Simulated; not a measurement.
# TaP: the cost of one run

Computed with an electronic-structure code (DFT PBE, scalar-relativistic, plane waves, PAW, unless a step's input says otherwise).

**1. The system as given**

The structure is cubic, space group F-43m (No. 216). Conventional cell: a = 5.330 Å, b = 5.330 Å, c = 5.330 Å, α = 90.00°, β = 90.00°, γ = 90.00°. Around Ta (site symmetry -43m) lie 4 P at 2.31 Å. P (site symmetry -43m) has 4 Ta at 2.31 Å as nearest neighbours.

Structure file:

```cif
data_structure
_symmetry_space_group_name_H-M 'P 1'
_symmetry_Int_Tables_number 1
_cell_length_a 3.7692
_cell_length_b 3.7692
_cell_length_c 3.7692
_cell_angle_alpha 60.000
_cell_angle_beta 60.000
_cell_angle_gamma 60.000
_cell_volume 37.86
loop_
_atom_site_label
_atom_site_type_symbol
_atom_site_fract_x
_atom_site_fract_y
_atom_site_fract_z
_atom_site_occupancy
Ta1 Ta 0.00000 0.00000 0.00000 1
P1 P 0.75000 0.75000 0.75000 1
```

A structure generator made this guess: species swapped into a database cell of AgI (F-43m, No. 216), with Ta on the Ag sites and P on the I sites. The dimensions are guesses.

**2. A first look at the guess**

Input file input.yaml:

```yaml
crystal:
  lattice:
    - [0.0, 2.66519654, 2.66519654]
    - [2.66519654, 0.0, 2.66519654]
    - [2.66519654, 2.66519654, 0.0]
  atoms:
    - { symbol: Ta, position: [0.0, 0.0, 0.0] }
    - { symbol: P, position: [0.75, 0.75, 0.75] }
basis:
  ecutwfc: 420
kpoints:
  mp_grid: { grid: [6, 6, 6] }
hamiltonian:
  xc: pbe
scf:
  occupations: { method: gaussian, width: 0.1 }
  lower_state_search: "off"
output:
  forces: true
  stress: true
  eigenvalues: true
```

On the command line:

```
> dft run input.yaml --threads 1 --pin off --max-ram 2048MiB --backend cpu --events-out ev --progress --plain --runs-dir out
```

What time and memory should one allow on 1 thread of Arm Neoverse V1, shared host?

About 1.1 s, with a peak of 0.27 GiB.
